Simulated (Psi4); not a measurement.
# MP2/def2-SVP (density fitting, core potential, density fitting for correlation) run of SnCl2 (SMILES [Cl][Sn][Cl])

Aim: the energy change on altering one bond length of SnCl2 at MP2/def2-SVP (density fitting, core potential, density fitting for correlation), from 2 runs. 

Program for the calculation: Psi4 1.11.

4 further runs of the same task are left out: 2 that didn't finish, 2 set aside as unsound or not needed.

### 1 The system as given

The species is SnCl2 (3 atoms), meant as a singlet with charge 0. SMILES: `[Cl][Sn][Cl]`. The shape comes from GFN2-xTB, which is rough for such elements, and wasn't checked as a minimum.

Bond lengths: Sn1–Cl2 2.378 Å, Sn1–Cl3 2.377 Å. Angles: Cl2–Sn1–Cl3 99.5°.

### 2 A single-point energy at MP2/def2-SVP (density fitting, core potential, density fitting for correlation)

job.dat

```
memory 1600 MB

molecule system {
  0 1
  Sn     0.004910    -0.007160    -1.023740
  Cl     1.812600    -0.019020     0.521020
  Cl    -1.817510     0.026180     0.502720
}

set basis def2-SVP
set reference rhf
set num_frozen_docc 14
set mp2_type df

energy_value, wavefunction = energy('mp2', return_wfn=True)
```

Launch:

```console
$ psi4 -i job.dat -o job.out -n 1
```

job.out (excerpt; [...] marks lines left out):

```text
[...]
    !!!  WARNING: ECP capability is in beta. Please check occupations closely.  !!!
[...]
  Running in cs symmetry.
[...]
  Nuclear repulsion =  208.601236606419718
[...]
  Multiplicity = 1
[...]
  Nalpha       = 28
  Nbeta        = 28
[...]
    Number of basis functions: 62
[...]
   @DF-RHF iter   1: -1132.12437590526633   -1.83567e+00   5.56439e-03 DIIS/ADIIS
[...]
   @DF-RHF iter  11: -1132.16961261515030   -3.18323e-12   4.37598e-09 DIIS
[...]
    Orbital Energies [Eh]
    ---------------------
    Doubly Occupied:
       1Ap  -104.768471     2Ap  -104.768400     3Ap   -10.530946
       4Ap   -10.530878     5Ap    -8.005097     6Ap    -8.005030
       1App   -8.003205     2App   -8.003138     7Ap    -8.002900
       8Ap    -8.002834     9Ap    -5.924887     3App   -4.115260
      10Ap    -4.111075    11Ap    -4.107757    12Ap    -1.383102
       4App   -1.379734    13Ap    -1.378683     5App   -1.376087
      14Ap    -1.370994    15Ap    -1.063024    16Ap    -1.044108
      17Ap    -0.619729    18Ap    -0.491816    19Ap    -0.468216
       6App   -0.461575     7App   -0.442429    20Ap    -0.433508
      21Ap    -0.371962
[...]
  @DF-RHF Final Energy: -1132.16961261515030
   => Energetics <=
    Nuclear Repulsion Energy =            208.6012366064197181
    One-Electron Energy =               -2063.2120060088077480
    Two-Electron Energy =                 722.4411567872377873
    Total Energy =                      -1132.1696126151502995
[...]
 Multipole Moments:
 ------------------------------------------------------------------------------------
     Multipole            Electronic (a.u.)      Nuclear  (a.u.)        Total (a.u.)
 ------------------------------------------------------------------------------------
 L = 1.  Multiply by 2.5417464519 to convert [e a0] to [Debye]
 Dipole X            :         -0.1955723            0.1894463           -0.0061259
 Dipole Y            :        -40.1952549           38.7973534           -1.3979015
 Dipole Z            :          0.0000000            0.0000000            0.0000000
 Magnitude           :                                                    1.3979149
[...]
```

Wall time 2.9 s (1 thread of Intel Xeon Platinum 8259CL at 2.50GHz (Skylake/Cascade Lake), shared host); peak memory 0.2 GiB.

### 3 The distorted shape, same level

input.in

```
memory 1600 MB

molecule mol {
  0 1
  Sn     0.733901    -0.020496    -1.634343
  Cl     2.541591    -0.032356    -0.089583
  Cl    -1.817510     0.026180     0.502720
  units angstrom
}

set {
  reference rhf
  num_frozen_docc 14
  mp2_type df
}

energy("mp2/def2-SVP")
print_variables()
```

Launch:

```console
$ psi4 input.in input.out -n 1
```

input.out (excerpt; [...] marks lines left out):

```text
[...]
    !!!  WARNING: ECP capability is in beta. Please check occupations closely.  !!!
[...]
  Running in cs symmetry.
[...]
  Nuclear repulsion =  177.452427127366917
[...]
  Multiplicity = 1
[...]
  Nalpha       = 28
  Nbeta        = 28
[...]
    Number of basis functions: 62
[...]
   @DF-RHF iter   1: -1132.00704081811818   -2.01653e+00   6.86258e-03 DIIS/ADIIS
[...]
   @DF-RHF iter  13: -1132.09586986816907   -2.27374e-13   2.42554e-09 DIIS
[...]
    Orbital Energies [Eh]
    ---------------------
    Doubly Occupied:
       1Ap  -104.812307     2Ap  -104.671536     3Ap   -10.574136
       4Ap   -10.429288     5Ap    -8.048175     1App   -8.046189
       6Ap    -8.045959     7Ap    -7.903613     2App   -7.902052
       8Ap    -7.901983     9Ap    -5.983903     3App   -4.173182
      10Ap    -4.169455    11Ap    -4.166504    12Ap    -1.438694
       4App   -1.437076     5App   -1.433806    13Ap    -1.433292
      14Ap    -1.429614    15Ap    -1.092617    16Ap    -0.929942
      17Ap    -0.639678    18Ap    -0.489379     6App   -0.488628
      19Ap    -0.463697     7App   -0.347982    20Ap    -0.347908
      21Ap    -0.338852
[...]
  @DF-RHF Final Energy: -1132.09586986816907
   => Energetics <=
    Nuclear Repulsion Energy =            177.4524271273669171
    One-Electron Energy =               -2000.8177001053009008
    Two-Electron Energy =                 691.2694031097647667
    Total Energy =                      -1132.0958698681693022
[...]
 Multipole Moments:
 ------------------------------------------------------------------------------------
     Multipole            Electronic (a.u.)      Nuclear  (a.u.)        Total (a.u.)
 ------------------------------------------------------------------------------------
 L = 1.  Multiply by 2.5417464519 to convert [e a0] to [Debye]
 Dipole X            :        -11.3978924            9.3996289           -1.9982634
 Dipole Y            :        -49.3928243           46.5108289           -2.8819954
 Dipole Z            :          0.0000000            0.0000000            0.0000000
 Magnitude           :                                                    3.5069865
[...]
```

It took 3.3 s on 1 thread of Intel Xeon Platinum 8259CL at 2.50GHz (Skylake/Cascade Lake), shared host; peak memory 0.2 GiB.

### 4 Results

At MP2/def2-SVP (density fitting, core potential, density fitting for correlation), 14 core orbitals frozen:

| quantity | value |
| --- | --- |
| first shape: total energy | -1132.51516 Eh |
| first shape: HOMO energy (Hartree–Fock orbitals) | -10.12 eV |
| first shape: LUMO energy (Hartree–Fock orbitals) | -0.32 eV |
| first shape: HOMO–LUMO gap (Hartree–Fock orbitals) | 9.80 eV |
| first shape: correlation energy (14 core orbitals frozen) | -345.5 mEh |
| distorted shape: total energy | -1132.43768 Eh |
| distorted shape: HOMO energy (Hartree–Fock orbitals) | -9.22 eV |
| distorted shape: LUMO energy (Hartree–Fock orbitals) | -1.56 eV |
| distorted shape: HOMO–LUMO gap (Hartree–Fock orbitals) | 7.66 eV |
| distorted shape: correlation energy (14 core orbitals frozen) | -341.8 mEh |
| energy change with the Sn1–Cl3 bond stretched from 2.377 to 3.329 Å | 2.108 eV |

What this shows: With the Sn1–Cl3 bond stretched from 2.377 to 3.329 Å the energy rises by 2.11 eV (203 kJ/mol). The first shape isn't relaxed at this level, so the change isn't measured from a minimum. A restricted reference can't describe the breaking bond well at this length.
